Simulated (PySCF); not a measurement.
# How the numerical set-up moves the result for AcP (triplet)

The method stays; parts of the set-up, such as the basis or the Hamiltonian, are changed.

Program: PySCF 2.14.0. Level of theory: method and basis as typed in the scripts. These are calculated values, not measurements.

2 further runs of the same task are left out: 2 that didn't finish.

**1. Starting geometry**

AcP (triplet): 2 atoms, charge 0, spin multiplicity 3.

Bond lengths: Ac1–P2 2.760 Å.

**2. Base script**

Contents of input.py:

```python
from pyscf import gto, scf

mol = gto.M(
    atom='Ac 0 0 0; P 0 0 2.76',
    basis='crenbl',
    ecp={'Ac': 'crenbl', 'P': 'crenbl'},
    charge=0,
    spin=2,
    verbose=4,
)
mf = scf.ROHF(mol)
mf.kernel()
mf.dip_moment()
print('orbital energies (hartree):', mf.mo_energy[..., max(0, mol.nelec[1]-3):mol.nelec[0]+3].round(4))
```

Command:

```bash
python input.py
```

Standard output, cut to the lines that bear on the results:

```text
[lines on the frontier levels of each cycle are left out]
PySCF version 2.14.0

[INPUT] verbose = 4
[INPUT] num. atoms = 2
[INPUT] num. electrons = 16
[INPUT] charge = 0
[INPUT] spin (= nelec alpha-beta = 2S) = 2
[INPUT] symmetry False subgroup None
[INPUT] Mole.unit = angstrom
[INPUT] Symbol           X                Y                Z      unit          X                Y                Z       unit  Magmom
[INPUT]  1 Ac     0.000000000000   0.000000000000   0.000000000000 AA    0.000000000000   0.000000000000   0.000000000000 Bohr   0.0
[INPUT]  2 P      0.000000000000   0.000000000000   2.760000000000 AA    0.000000000000   0.000000000000   5.215644103800 Bohr   0.0

nuclear repulsion = 10.5451980436957
number of shells = 26
number of NR pGTOs = 84
number of NR cGTOs = 84
basis = crenbl
ecp = {'Ac': 'crenbl', 'P': 'crenbl'}

******** <class 'pyscf.scf.rohf.ROHF'> ********
method = ROHF
initial guess = minao
damping factor = 0
level_shift factor = 0
DIIS = <class 'pyscf.scf.diis.CDIIS'>
diis_start_cycle = 1
diis_space = 8
diis_damp = 0
SCF conv_tol = 1e-09
SCF conv_tol_grad = None
SCF max_cycles = 50
direct_scf = True
direct_scf_tol = 1e-13
num. doubly occ = 7  num. singly occ = 2
Set gradient conv threshold to 3.16228e-05
init E= -14.8299104262721
cycle= 1 E= -35.4270096443022  delta_E= -20.6  |g|= 0.782  |ddm|= 19.9
cycle= 2 E= -35.4676346160311  delta_E= -0.0406  |g|= 0.186  |ddm|= 1.96
cycle= 3 E= -35.4710280046031  delta_E= -0.00339  |g|= 0.173  |ddm|= 2.64
cycle= 4 E= -35.4871143387478  delta_E= -0.0161  |g|= 0.0166  |ddm|= 0.853
cycle= 5 E= -35.4877649498693  delta_E= -0.000651  |g|= 0.0139  |ddm|= 0.25
cycle= 6 E= -35.488438449169  delta_E= -0.000673  |g|= 0.0103  |ddm|= 0.189
cycle= 7 E= -35.4891448592377  delta_E= -0.000706  |g|= 0.00892  |ddm|= 0.255
cycle= 8 E= -35.4900759713376  delta_E= -0.000931  |g|= 0.00383  |ddm|= 0.591
cycle= 9 E= -35.490054285181  delta_E= 2.17e-05  |g|= 0.00329  |ddm|= 0.0612
cycle= 10 E= -35.4900916352954  delta_E= -3.74e-05  |g|= 0.00244  |ddm|= 0.199
cycle= 11 E= -35.4901036186245  delta_E= -1.2e-05  |g|= 0.000976  |ddm|= 0.094
cycle= 12 E= -35.4901065727756  delta_E= -2.95e-06  |g|= 0.000467  |ddm|= 0.021
cycle= 13 E= -35.4901070412728  delta_E= -4.68e-07  |g|= 0.000203  |ddm|= 0.0191
cycle= 14 E= -35.4901071811564  delta_E= -1.4e-07  |g|= 8.68e-05  |ddm|= 0.0089
cycle= 15 E= -35.490107202389  delta_E= -2.12e-08  |g|= 1.65e-05  |ddm|= 0.00212
cycle= 16 E= -35.4901072031394  delta_E= -7.5e-10  |g|= 4.97e-06  |ddm|= 0.000298
Extra cycle  E= -35.4901072032327  delta_E= -9.32e-11  |g|= 3.36e-06  |ddm|= 4.32e-05
converged SCF energy = -35.4901072032327
Dipole moment(X, Y, Z, Debye):  0.00000, -0.00000, -9.39491
orbital energies (hartree): [-0.6308 -0.2496 -0.2302 -0.1107 -0.1067  0.012   0.013   0.013 ]
```

Run time: 3.1 s. Hardware: 1 thread, shared host.

Base result: E(SCF) = -35.490107 Eh, μ = 9.39 D.

The bond length is a typed value, not an optimised one. No search for the lowest state was made; open d or f shells can end in a higher solution. The triplet is typed in the script; nothing here shows that it is the ground state.

**3. Jorge-dzp (core potential off)**

Run 1 changes basis set: crenbl → jorge-dzp; core potential: on → off. The core potential changes with it: totals don't compare.

Changes to input.py since step 2:

```diff
@@ -4,4 +4,3 @@
     atom='Ac 0 0 0; P 0 0 2.76',
-    basis='crenbl',
-    ecp={'Ac': 'crenbl', 'P': 'crenbl'},
+    basis='jorge-dzp',
     charge=0,
```

Command:

```bash
python input.py
```

Standard output, cut to the lines that bear on the results:

```text
[lines on the frontier levels of each cycle are left out]
[... 4 set-up lines left out, the same as in an earlier log ...]
[INPUT] num. electrons = 104
[... 8 set-up lines left out, the same as in an earlier log ...]
nuclear repulsion = 255.960716151522
number of shells = 34
number of NR pGTOs = 200
number of NR cGTOs = 90
basis = jorge-dzp
ecp = {}
[... 15 set-up lines left out, the same as in an earlier log ...]
num. doubly occ = 51  num. singly occ = 2
[... 1 set-up line left out, the same as in an earlier log ...]
init E= -22469.0592765094
cycle= 1 E= -24048.16955054  delta_E= -1.58e+03  |g|= 2.84  |ddm|= 7.84
cycle= 2 E= -24048.2481991006  delta_E= -0.0786  |g|= 0.381  |ddm|=  2.3
cycle= 3 E= -24048.2703976676  delta_E= -0.0222  |g|= 0.241  |ddm|= 0.851
cycle= 4 E= -24048.290138905  delta_E= -0.0197  |g|= 0.0514  |ddm|= 0.327
cycle= 5 E= -24048.2921257408  delta_E= -0.00199  |g|= 0.0153  |ddm|= 0.164
cycle= 6 E= -24048.2932238335  delta_E= -0.0011  |g|= 0.00799  |ddm|= 0.144
cycle= 7 E= -24048.2934126683  delta_E= -0.000189  |g|= 0.00368  |ddm|= 0.0508
cycle= 8 E= -24048.2934892793  delta_E= -7.66e-05  |g|= 0.00173  |ddm|= 0.0423
cycle= 9 E= -24048.2935064408  delta_E= -1.72e-05  |g|= 0.000906  |ddm|= 0.0196
cycle= 10 E= -24048.2935180257  delta_E= -1.16e-05  |g|= 0.00062  |ddm|= 0.0192
cycle= 11 E= -24048.2935268762  delta_E= -8.85e-06  |g|= 0.000292  |ddm|= 0.0277
cycle= 12 E= -24048.2935280061  delta_E= -1.13e-06  |g|= 0.000114  |ddm|= 0.0114
cycle= 13 E= -24048.2935280738  delta_E= -6.77e-08  |g|= 3.96e-05  |ddm|= 0.0022
cycle= 14 E= -24048.2935280805  delta_E= -6.76e-09  |g|= 1.56e-05  |ddm|= 0.000437
cycle= 15 E= -24048.2935280819  delta_E= -1.39e-09  |g|= 7.65e-06  |ddm|= 0.000287
cycle= 16 E= -24048.293528082  delta_E= -1.31e-10  |g|= 2.36e-06  |ddm|= 6.7e-05
Extra cycle  E= -24048.2935280821  delta_E= -4.37e-11  |g|= 1.32e-06  |ddm|= 9.78e-06
converged SCF energy = -24048.2935280821
Dipole moment(X, Y, Z, Debye): -0.00000,  0.00000, -9.26306
orbital energies (hartree): [-0.6078 -0.2397 -0.2243 -0.0967 -0.0812  0.0669  0.0684  0.098 ]
```

Wall time 5.1 s (1 thread, shared host).

This run: E(SCF) = -24048.293528 Eh, μ = 9.26 D.

No relativity is included for the heavy element.

**4. Jorge-dzp-dkh (core potential off, X2C on)**

Run 2 changes basis set: crenbl → jorge-dzp-dkh; core potential: on → off; spin-free X2C: off → on. The core potential changes with it: totals don't compare.

Changes to input.py since step 2:

```diff
@@ -4,4 +4,3 @@
     atom='Ac 0 0 0; P 0 0 2.76',
-    basis='crenbl',
-    ecp={'Ac': 'crenbl', 'P': 'crenbl'},
+    basis='jorge-dzp-dkh',
     charge=0,
@@ -11,2 +10,3 @@
 mf = scf.ROHF(mol)
+mf = mf.sfx2c1e()
 mf.kernel()
```

Command:

```bash
python input.py
```

Standard output, cut to the lines that bear on the results:

```text
[lines on the frontier levels of each cycle are left out]
[... 15 set-up lines left out, the same as in an earlier log ...]
number of NR pGTOs = 198
[... 1 set-up line left out, the same as in an earlier log ...]
basis = jorge-dzp-dkh
[... 2 set-up lines left out, the same as in an earlier log ...]
******** <class 'pyscf.x2c.sfx2c1e.sfX2C1eROHF'> ********
method = sfX2C1eROHF
[... 14 set-up lines left out, the same as in an earlier log ...]
******** <class 'pyscf.x2c.sfx2c1e.SpinFreeX2CHelper'> ********
approx = 1e
xuncontract = 1
[... 1 set-up line left out, the same as in an earlier log ...]
init E= -26004.9225561809
cycle= 1 E= -26029.7870851421  delta_E= -24.9  |g|= 0.797  |ddm|= 4.25
cycle= 2 E= -26029.7915681274  delta_E= -0.00448  |g|= 0.386  |ddm|= 1.64
cycle= 3 E= -26029.8376735467  delta_E= -0.0461  |g|= 0.219  |ddm|= 1.43
cycle= 4 E= -26029.8552751233  delta_E= -0.0176  |g|= 0.0343  |ddm|= 0.337
cycle= 5 E= -26029.8569494405  delta_E= -0.00167  |g|= 0.0203  |ddm|= 0.162
cycle= 6 E= -26029.8587673903  delta_E= -0.00182  |g|= 0.0119  |ddm|= 0.253
cycle= 7 E= -26029.8599061101  delta_E= -0.00114  |g|= 0.00589  |ddm|= 0.252
cycle= 8 E= -26029.8601895686  delta_E= -0.000283  |g|= 0.00336  |ddm|= 0.13
cycle= 9 E= -26029.8602425522  delta_E= -5.3e-05  |g|= 0.00127  |ddm|= 0.0659
cycle= 10 E= -26029.8602444213  delta_E= -1.87e-06  |g|= 0.00086  |ddm|= 0.00622
cycle= 11 E= -26029.8602450119  delta_E= -5.91e-07  |g|= 0.000628  |ddm|= 0.0145
cycle= 12 E= -26029.8602457965  delta_E= -7.85e-07  |g|= 0.000203  |ddm|= 0.00835
cycle= 13 E= -26029.8602458486  delta_E= -5.22e-08  |g|= 2.91e-05  |ddm|= 0.0015
cycle= 14 E= -26029.8602458537  delta_E= -5.04e-09  |g|= 1.18e-05  |ddm|= 0.000661
cycle= 15 E= -26029.860245854  delta_E= -3.67e-10  |g|= 3.58e-06  |ddm|= 0.000125
Extra cycle  E= -26029.8602458541  delta_E= -3.64e-11  |g|= 2.15e-06  |ddm|= 1.36e-05
converged SCF energy = -26029.8602458541
Dipole moment(X, Y, Z, Debye):  0.00000, -0.00000, -11.14838
orbital energies (hartree): [-0.5987 -0.2234 -0.2063 -0.096  -0.0783  0.0926  0.0929  0.1247]
```

Run time: 5.3 s. Hardware: 1 thread, shared host.

This run: E(SCF) = -26029.860246 Eh, 15 cycles, μ = 11.15 D.

**5. Density fitting auto**

Run 3 changes density fitting: none → auto.

Changes to input.py since step 2:

```diff
@@ -11,2 +11,3 @@
 mf = scf.ROHF(mol)
+mf = mf.density_fit()
 mf.kernel()
```

Command:

```bash
python input.py
```

Standard output, cut to the lines that bear on the results:

```text
[lines on the frontier levels of each cycle are left out]
[... 20 set-up lines left out, the same as in an earlier log ...]
******** <class 'pyscf.df.df_jk.DFROHF'> ********
method = DFROHF
[... 10 set-up lines left out, the same as in an earlier log ...]
direct_scf = False
[... 2 set-up lines left out, the same as in an earlier log ...]
******** <class 'pyscf.df.df.DF'> ********
auxbasis = None
ETB for P: l = 0, exps = 0.227 * 2^n , n = 0..6
ETB for P: l = 1, exps = 0.2351535668451576 * 2^n , n = 0..6
ETB for P: l = 2, exps = 0.2436 * 2^n , n = 0..6
ETB for Ac: l = 0, exps = 0.0714 * 2^n , n = 0..4
ETB for Ac: l = 1, exps = 0.06424110833415003 * 2^n , n = 0..4
ETB for Ac: l = 2, exps = 0.0578 * 2^n , n = 0..5
ETB for Ac: l = 3, exps = 0.02137662274541982 * 2^n , n = 0..6
ETB for Ac: l = 4, exps = 0.01923330444827409 * 2^n , n = 0..7
ETB for Ac: l = 5, exps = 0.024344198487524702 * 2^n , n = 0..5
ETB for Ac: l = 6, exps = 0.0064 * 2^n , n = 0..5
[... 1 set-up line left out, the same as in an earlier log ...]
WARN: Even tempered Gaussians are generated as DF auxbasis for  P Ac
[... 1 set-up line left out, the same as in an earlier log ...]
init E= -14.8558216361269
cycle= 1 E= -35.424830306776  delta_E= -20.6  |g|= 0.805  |ddm|= 20.2
cycle= 2 E= -35.4675385142431  delta_E= -0.0427  |g|= 0.19  |ddm|=  2.3
cycle= 3 E= -35.4711115593408  delta_E= -0.00357  |g|= 0.177  |ddm|= 2.88
cycle= 4 E= -35.4879209492058  delta_E= -0.0168  |g|= 0.0175  |ddm|= 0.884
cycle= 5 E= -35.488637400064  delta_E= -0.000716  |g|= 0.0143  |ddm|= 0.263
cycle= 6 E= -35.4893688666858  delta_E= -0.000731  |g|= 0.0105  |ddm|= 0.204
cycle= 7 E= -35.4901472900793  delta_E= -0.000778  |g|= 0.00842  |ddm|= 0.29
cycle= 8 E= -35.4909210525022  delta_E= -0.000774  |g|= 0.00331  |ddm|= 0.557
cycle= 9 E= -35.4909056583569  delta_E= 1.54e-05  |g|= 0.00289  |ddm|= 0.0635
cycle= 10 E= -35.4909347965579  delta_E= -2.91e-05  |g|= 0.00177  |ddm|= 0.158
cycle= 11 E= -35.4909416362846  delta_E= -6.84e-06  |g|= 0.000629  |ddm|= 0.0616
cycle= 12 E= -35.4909427126994  delta_E= -1.08e-06  |g|= 0.000388  |ddm|= 0.0101
cycle= 13 E= -35.490943017831  delta_E= -3.05e-07  |g|= 0.000168  |ddm|= 0.0153
cycle= 14 E= -35.4909431176804  delta_E= -9.98e-08  |g|= 6.34e-05  |ddm|= 0.00726
cycle= 15 E= -35.4909431292723  delta_E= -1.16e-08  |g|= 1.26e-05  |ddm|= 0.00154
cycle= 16 E= -35.490943129864  delta_E= -5.92e-10  |g|= 4.92e-06  |ddm|= 0.000212
Extra cycle  E= -35.4909431299555  delta_E= -9.14e-11  |g|= 3.35e-06  |ddm|= 4.4e-05
converged SCF energy = -35.4909431299555
Dipole moment(X, Y, Z, Debye):  0.00000, -0.00000, -9.40591
orbital energies (hartree): [-0.6307 -0.2495 -0.23   -0.1105 -0.1065  0.012   0.0127  0.0127]
```

Wall time 2.1 s (1 thread, shared host).

Outcome: E(SCF) = -35.490943 Eh (-0.0227 eV from the base), μ = 9.41 D.

**6. Side by side**

```
                                       run  E(SCF) (hartree)  from base (eV)  cycles  SCF dipole (D)  functions
                                      base        -35.490107               0      16            9.39         84
            jorge-dzp (core potential off)     -24048.293528  not comparable      16            9.26         90
jorge-dzp-dkh (core potential off, X2C on)     -26029.860246  not comparable      15           11.15         90
                      density fitting auto        -35.490943         -0.0227      16            9.41         84
```

Wall time on 1 thread, shared host, start-up included: base 3.1 s; jorge-dzp (core potential off) 5.1 s; jorge-dzp-dkh (core potential off, X2C on) 5.3 s; density fitting auto 2.1 s.

Total energies from different bases, Hamiltonians or methods carry different errors, so properties are taken as differences within one set-up.
